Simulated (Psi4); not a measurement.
# C2H4Br2 (1,2-dibromoethane) at wB97X-V/6-31G(d) (spherical functions)

What is the energy change on altering one bond length of C2H4Br2 (1,2-dibromoethane) at wB97X-V/6-31G* (spherical functions)? 

The results are computed with Psi4 1.11.

4 further runs of the same task are left out: 2 that didn't finish, 2 set aside as unsound or not needed.

**1. The molecule**

The species is C2H4Br2 (8 atoms), meant as a singlet with charge 0. As SMILES, `BrCCBr`. Geometry: relaxed at PBE0-D4/def2-TZVP. This is one conformer, not always the lowest.

Bond lengths: Br1–C2 1.948 Å, C2–C3 1.500 Å, C3–Br4 1.948 Å, C2–H5 1.087 Å, C2–H6 1.087 Å, C3–H7 1.087 Å, C3–H8 1.087 Å. Some angles: Br1–C2–C3 109.0°, C2–C3–Br4 109.0°, Br1–C2–H5 106.6°, Br1–C2–H6 106.6°, C3–C2–H5 112.2°, C3–C2–H6 112.2°, C2–C3–H7 112.2°, C2–C3–H8 112.2°, Br4–C3–H7 106.6°, Br4–C3–H8 106.6°.

**2. The energy at wB97X-V/6-31G(d) (spherical functions)**

File c2h4br2.xyz:

```xyz
8
C2H4Br2
Br     2.101900     0.871290    -0.358980
C      0.653840    -0.363310     0.056210
C     -0.653840     0.363310    -0.056200
Br    -2.101900    -0.871280     0.358970
H      0.836220    -0.727360     1.064110
H      0.731230    -1.182180    -0.654520
H     -0.731230     1.182180     0.654520
H     -0.836210     0.727370    -1.064110
```

File run.py:

```python
import numpy as np
from ase.calculators.psi4 import Psi4
from ase.io import read

a = read('c2h4br2.xyz')
calc = Psi4(atoms=a, method='wb97x-v', basis='6-31G*', memory='2200MB', num_threads=1, charge=0, multiplicity=1, label='psi4-calc')
calc.psi4.set_options({'puream': True, 'e_convergence': 1e-09, 'd_convergence': 1e-08, 'scf_type': 'pk', 'dft_radial_points': 99, 'dft_spherical_points': 590})
a.calc = calc

print(f'energy: {a.get_potential_energy():.6f} eV')
```

The run is started by

```
python run.py
```

psi4-calc.dat:

```text
[...]
  Running in c1 symmetry.
[...]
  Nuclear repulsion =  419.586905501204001
[...]
  Multiplicity = 1
[...]
  Nalpha       = 43
  Nbeta        = 43
[...]
    Number of basis functions: 100
[...]
   @RKS iter   1: -5225.33853622298648   -2.84942e+00   1.91919e-02 DIIS/ADIIS
[...]
   @RKS iter  11: -5225.82960142533193   -5.45697e-12   4.38225e-09 DIIS
[...]
    Orbital Energies [Eh]
    ---------------------
    Doubly Occupied:
       1A   -482.611475     2A   -482.611471     3A    -62.534343
       4A    -62.534335     5A    -56.343515     6A    -56.343514
       7A    -56.339683     8A    -56.339682     9A    -56.339614
      10A    -56.339613    11A    -10.354748    12A    -10.354587
      13A     -8.810616    14A     -8.810611    15A     -6.641385
      16A     -6.641385    17A     -6.627931    18A     -6.627928
      19A     -6.627649    20A     -6.627647    21A     -2.742538
      22A     -2.742532    23A     -2.738886    24A     -2.738883
      25A     -2.738662    26A     -2.738653    27A     -2.728227
      28A     -2.728226    29A     -2.728226    30A     -2.728225
      31A     -0.995601    32A     -0.930484    33A     -0.839237
      34A     -0.756905    35A     -0.625292    36A     -0.554846
[...]
  @RKS Final Energy: -5225.82960142533193
   => Energetics <=
    Nuclear Repulsion Energy =            419.5869055012040008
    One-Electron Energy =               -8104.7990426270243915
    Two-Electron Energy =                2610.3764103015346336
    DFT Exchange-Correlation Energy =    -151.3462406174535602
    Empirical Dispersion Energy =           0.0000000000000000
    VV10 Nonlocal Energy =                  0.3523660164073913
    Total Energy =                      -5225.8296014253319299
[...]
 Multipole Moments:
 ------------------------------------------------------------------------------------
     Multipole            Electronic (a.u.)      Nuclear  (a.u.)        Total (a.u.)
 ------------------------------------------------------------------------------------
 L = 1.  Multiply by 2.5417464519 to convert [e a0] to [Debye]
 Dipole X            :         -0.0000181            0.0000101           -0.0000080
 Dipole Y            :          0.0000115           -0.0000185           -0.0000070
 Dipole Z            :         -0.0000299            0.0000371            0.0000072
 Magnitude           :                                                    0.0000129
[...]
```

The script printed:

```text
energy: -142202.066582 eV
```

It took 4.7 min on 1 thread of AMD EPYC, shared host; peak memory 0.99 GiB.

**3. The distorted shape**

File c2h4br2.py:

```python
import psi4

psi4.set_memory('2200 MB')
psi4.set_num_threads(1)
psi4.core.set_output_file('psi4.out', False)

m = psi4.geometry("""
0 1
Br     2.140598     0.461827    -0.714364
C      0.692538    -0.772773    -0.299174
C     -0.615142    -0.046153    -0.411584
Br    -2.063202    -1.280743     0.003586
H      0.874918    -1.136823     0.708726
H      0.769928    -1.591643    -1.009904
H     -0.731230     1.182180     0.654520
H     -0.797512     0.317907    -1.419494
units angstrom
symmetry c1
""")

psi4.set_options({
    'basis': '6-31G*',
    'puream': True,
    'e_convergence': 1e-09,
    'd_convergence': 1e-08,
    'scf_type': 'pk',
    'dft_radial_points': 99,
    'dft_spherical_points': 590,
})

result = psi4.energy("wb97x-v")
print(f'total energy {result:.8f} hartree = {result * 27.211386:.5f} eV')
```

The run is started by

```
python c2h4br2.py
```

psi4.out:

```text
[...]
  Running in c1 symmetry.
[...]
  Nuclear repulsion =  416.804651501019123
[...]
  Multiplicity = 1
[...]
  Nalpha       = 43
  Nbeta        = 43
[...]
    Number of basis functions: 100
[...]
   @RKS iter   1: -5225.24651142338371   -2.99074e+00   1.92362e-02 DIIS/ADIIS
[...]
   @RKS iter  12: -5225.75117993315143   -4.54747e-12   6.09691e-09 DIIS
[...]
    Orbital Energies [Eh]
    ---------------------
    Doubly Occupied:
       1A   -482.615288     2A   -482.611384     3A    -62.538089
       4A    -62.534209     5A    -56.347310     6A    -56.343430
       7A    -56.343413     8A    -56.343354     9A    -56.339531
      10A    -56.339471    11A    -10.394651    12A    -10.358599
      13A     -8.814344    14A     -8.810455    15A     -6.645237
      16A     -6.641363    17A     -6.631567    18A     -6.631333
      19A     -6.627681    20A     -6.627433    21A     -2.746351
      22A     -2.742630    23A     -2.742476    24A     -2.742443
      25A     -2.738759    26A     -2.738559    27A     -2.731849
      28A     -2.731848    29A     -2.727953    30A     -2.727953
      31A     -0.992432    32A     -0.930560    33A     -0.837757
      34A     -0.740342    35A     -0.608948    36A     -0.552349
[...]
  @RKS Final Energy: -5225.75117993315143
   => Energetics <=
    Nuclear Repulsion Energy =            416.8046515010191229
    One-Electron Energy =               -8099.1425294214222959
    Two-Electron Energy =                2607.4765457714670447
    DFT Exchange-Correlation Energy =    -151.2418926562453976
    Empirical Dispersion Energy =           0.0000000000000000
    VV10 Nonlocal Energy =                  0.3520448720289394
    Total Energy =                      -5225.7511799331514339
[...]
 Multipole Moments:
 ------------------------------------------------------------------------------------
     Multipole            Electronic (a.u.)      Nuclear  (a.u.)        Total (a.u.)
 ------------------------------------------------------------------------------------
 L = 1.  Multiply by 2.5417464519 to convert [e a0] to [Debye]
 Dipole X            :          0.0255158           -0.0390176           -0.0135018
 Dipole Y            :         -0.5434324            0.4129328           -0.1304996
 Dipole Z            :         -0.4070124            0.3584487           -0.0485637
 Magnitude           :                                                    0.1398960
[...]
```

The script printed:

```text
total energy -5225.75117993 hartree = -142199.93250 eV
```

Run time: 5.1 min. Hardware: 1 thread of AMD EPYC, shared host; peak memory 0.95 GiB.

**4. Results**

Level: wB97X-V/6-31G* (spherical functions).

| quantity | value |
| --- | --- |
| first shape: total energy | -5225.82960 Eh |
| first shape: dipole moment | 0.00 D |
| first shape: HOMO energy | -10.54 eV |
| first shape: LUMO energy | 1.69 eV |
| first shape: HOMO–LUMO gap | 12.23 eV |
| distorted shape: total energy | -5225.75118 Eh |
| distorted shape: dipole moment | 0.36 D |
| distorted shape: HOMO energy | -10.34 eV |
| distorted shape: LUMO energy | 1.42 eV |
| distorted shape: HOMO–LUMO gap | 11.77 eV |
| energy change with the C3–H7 bond stretched from 1.087 to 1.631 Å | 2.134 eV |

**Reading.** With the C3–H7 bond stretched from 1.087 to 1.631 Å the energy rises by 2.13 eV (49 kcal/mol). The first shape isn't relaxed at this level, so the change isn't measured from a minimum.
